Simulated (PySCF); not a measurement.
**One shape, several levels: GeO (SMILES [O]=[Ge])**

Aim: a comparison of 6 runs (B3LYP/6-31G*, BHLYP/cc-pVTZ, PBE0/cc-pVTZ, TPSS/cc-pVTZ, revPBE/cc-pVTZ, wB97X/cc-pVTZ) of GeO. 

The results are computed with PySCF 2.14.0.

9 further runs of the same task are left out: 4 that didn't finish, 5 set aside as unsound or not needed.

### 1 Starting point

GeO has 2 atoms, charge 0, and is taken as a singlet. As SMILES, `[O]=[Ge]`. The O1–Ge2 distance was set to 3.468 Å, away from the relaxed value.

### 2 The energy at B3LYP/6-31G(d) (spherical functions) (run 1)

run.py

```python
from pyscf import gto, dft

mol = gto.M(
    atom=[
    ('O', (0.000000, 0.000000, -1.891810)),
    ('Ge', (0.000000, 0.000000, 1.576490)),
],
    verbose=3,
    max_memory=1860,
    basis='6-31g*',
)

calc0 = dft.RKS(mol, xc='b3lyp')
calc0.grids.level = 5
calc0.conv_tol = 1e-10
calc0.kernel()
if not calc0.converged:
    calc0 = calc0.newton().run(calc0.mo_coeff, calc0.mo_occ)

energy = calc0.e_tot
print('E(%s) = %.9f' % ('B3LYP', energy))
```

Launch:

```console
$ OMP_NUM_THREADS=1 python run.py
```

Standard output:

```text
SCF not converged.
SCF energy = -2151.66592725289
converged SCF energy = -2151.66592726045
E(B3LYP) = -2151.665927260
```

It took 12 s on 1 thread of Arm Neoverse V2, shared host; peak memory 0.27 GiB.

### 3 A single-point energy at BHLYP/cc-pVTZ (run 2)

job.py

```python
from pyscf import gto, dft

molecule = gto.M(
    atom='''
O      0.000000     0.000000    -3.575003
Ge     0.000000     0.000000     2.979134
''',
    unit='bohr',
    max_memory=1860,
    basis='cc-pvtz',
    verbose=3,
)

mf = dft.RKS(molecule)
mf.xc = 'bhandhlyp'
mf.grids.level = 5
mf.conv_tol = 1e-10
mf.kernel()
if not mf.converged:
    mf = mf.newton().run(mf.mo_coeff, mf.mo_occ)

energy = mf.e_tot
print('E(%s) = %.9f' % ('BHLYP', energy))
```

Launch:

```console
$ OMP_NUM_THREADS=1 python job.py
```

Standard output:

```text
converged SCF energy = -2151.84044642936
E(BHLYP) = -2151.840446429
```

Run time: 18 s. Hardware: 1 thread of Arm Neoverse V2, shared host; peak memory 0.34 GiB.

Run 3 isn't shown in full; the table further down has it.

### 4 The energy at TPSS/cc-pVTZ (run 4)

run.py

```python
from pyscf import gto, dft

system = gto.M(
    atom='O 0.000000 0.000000 -1.891810; Ge 0.000000 0.000000 1.576490',
    basis='cc-pvtz',
    verbose=4,
    max_memory=1860,
)

mf = dft.RKS(system, xc='tpss')
mf.conv_tol = 1e-10
mf.grids.level = 5
mf.kernel()
if not mf.converged:
    mf = mf.newton().run(mf.mo_coeff, mf.mo_occ)

e_tot = mf.e_tot
print('E(%s) = %.9f' % ('TPSS', e_tot))
```

Launch:

```console
$ OMP_NUM_THREADS=1 python run.py
```

Standard output:

```text
PySCF version 2.14.0

[INPUT] num. atoms = 2
[INPUT] num. electrons = 40
[INPUT] charge = 0
[INPUT] spin (= nelec alpha-beta = 2S) = 0
[INPUT] symmetry False subgroup None
[INPUT] Mole.unit = angstrom
[INPUT] Symbol           X                Y                Z      unit          X                Y                Z       unit  Magmom
[INPUT]  1 O      0.000000000000   0.000000000000  -1.891810000000 AA    0.000000000000   0.000000000000  -3.575002779713 Bohr   0.0
[INPUT]  2 Ge     0.000000000000   0.000000000000   1.576490000000 AA    0.000000000000   0.000000000000   2.979134338116 Bohr   0.0

nuclear repulsion = 39.0592987906237
number of shells = 19
number of NR pGTOs = 153
number of NR cGTOs = 73
basis = cc-pvtz
ecp = {}

[... 73 lines left out ...]
SCF not converged.
SCF energy = -2151.07755314377
[... 59 lines left out ...]
converged SCF energy = -2151.98694906107
E(TPSS) = -2151.986949061
```

It took 1.8 min on 1 thread of Arm Neoverse V2, shared host; peak memory 0.47 GiB.

Run 5 isn't shown in full; the table further down has it.

### 5 The energy at wB97X/cc-pVTZ (run 6)

job.py

```python
from pyscf import gto, dft

system = gto.M(
    atom='''
O      0.000000     0.000000    -3.575003
Ge     0.000000     0.000000     2.979134
''',
    max_memory=1860,
    spin=0,
    charge=0,
    basis='cc-pvtz',
    unit='bohr',
    verbose=4,
)

mf = dft.RKS(system, xc='wb97x')
mf.grids.level = 5
mf.conv_tol = 1e-10
mf.kernel()
if not mf.converged:
    mf = mf.newton().run(mf.mo_coeff, mf.mo_occ)

energy = mf.e_tot
print(f'total energy: {energy:.8f} hartree')
```

Launch:

```console
$ OMP_NUM_THREADS=1 python job.py
```

Standard output:

```text
PySCF version 2.14.0

[INPUT] num. atoms = 2
[INPUT] num. electrons = 40
[INPUT] charge = 0
[INPUT] spin (= nelec alpha-beta = 2S) = 0
[INPUT] symmetry False subgroup None
[INPUT] Mole.unit = bohr
[INPUT] Symbol           X                Y                Z      unit          X                Y                Z       unit  Magmom
[INPUT]  1 O      0.000000000000   0.000000000000  -1.891810116571 AA    0.000000000000   0.000000000000  -3.575003000000 Bohr   0.0
[INPUT]  2 Ge     0.000000000000   0.000000000000   1.576489821077 AA    0.000000000000   0.000000000000   2.979134000000 Bohr   0.0

nuclear repulsion = 39.0592994928241
number of shells = 19
number of NR pGTOs = 153
number of NR cGTOs = 73
basis = cc-pvtz
ecp = {}

[... 74 lines left out ...]
converged SCF energy = -2151.96959076743
total energy: -2151.96959077 hartree
```

Run time: 20 s. Hardware: 1 thread of Arm Neoverse V2, shared host; peak memory 0.34 GiB.

### 6 The series

| run | level | energy (Eh) | dipole moment (D) | HOMO energy (eV) | LUMO energy (eV) | wall time |
| --- | --- | --- | --- | --- | --- | --- |
| 1 | B3LYP/6-31G* (spherical functions) | -2151.665927 | 6.25 | -5.85 | -4.74 | 12 s |
| 2 | BHLYP/cc-pVTZ | -2151.840446 | 8.59 | -6.55 | -4.28 | 18 s |
| 3 | PBE0/cc-pVTZ | -2151.611841 | 6.83 | -5.97 | -4.55 | 19 s |
| 4 | TPSS/cc-pVTZ | -2151.986949 | 6.33 | -5.38 | -5.13 | 1.8 min |
| 5 | revPBE/cc-pVTZ | -2151.845743 | 6.16 | -5.29 | -5.04 | 20 s |
| 6 | wB97X/cc-pVTZ | -2151.969591 | 5.62 | -7.64 | -2.20 | 20 s |

### 7 Results

| quantity | value |
| --- | --- |
| run 6: total energy | -2151.96959 Eh |
| run 6: dipole moment | 5.62 D |
| run 6: HOMO energy | -7.64 eV |
| run 6: LUMO energy | -2.20 eV |
| run 6: HOMO–LUMO gap | 5.44 eV |

In words: The dipole moment (its size) runs from 5.62 D (wB97X/cc-pVTZ) to 8.59 D (BHLYP/cc-pVTZ). The HOMO–LUMO gap runs from 0.25 eV (revPBE/cc-pVTZ) to 5.44 eV (wB97X/cc-pVTZ). Totals of different functionals can't be ranked against each other. In runs 1, 2, 3, 4, 5, 6 a closed-shell determinant meets a far-stretched bond, which it describes badly. All runs together took 3.2 min, the longest 1.8 min.
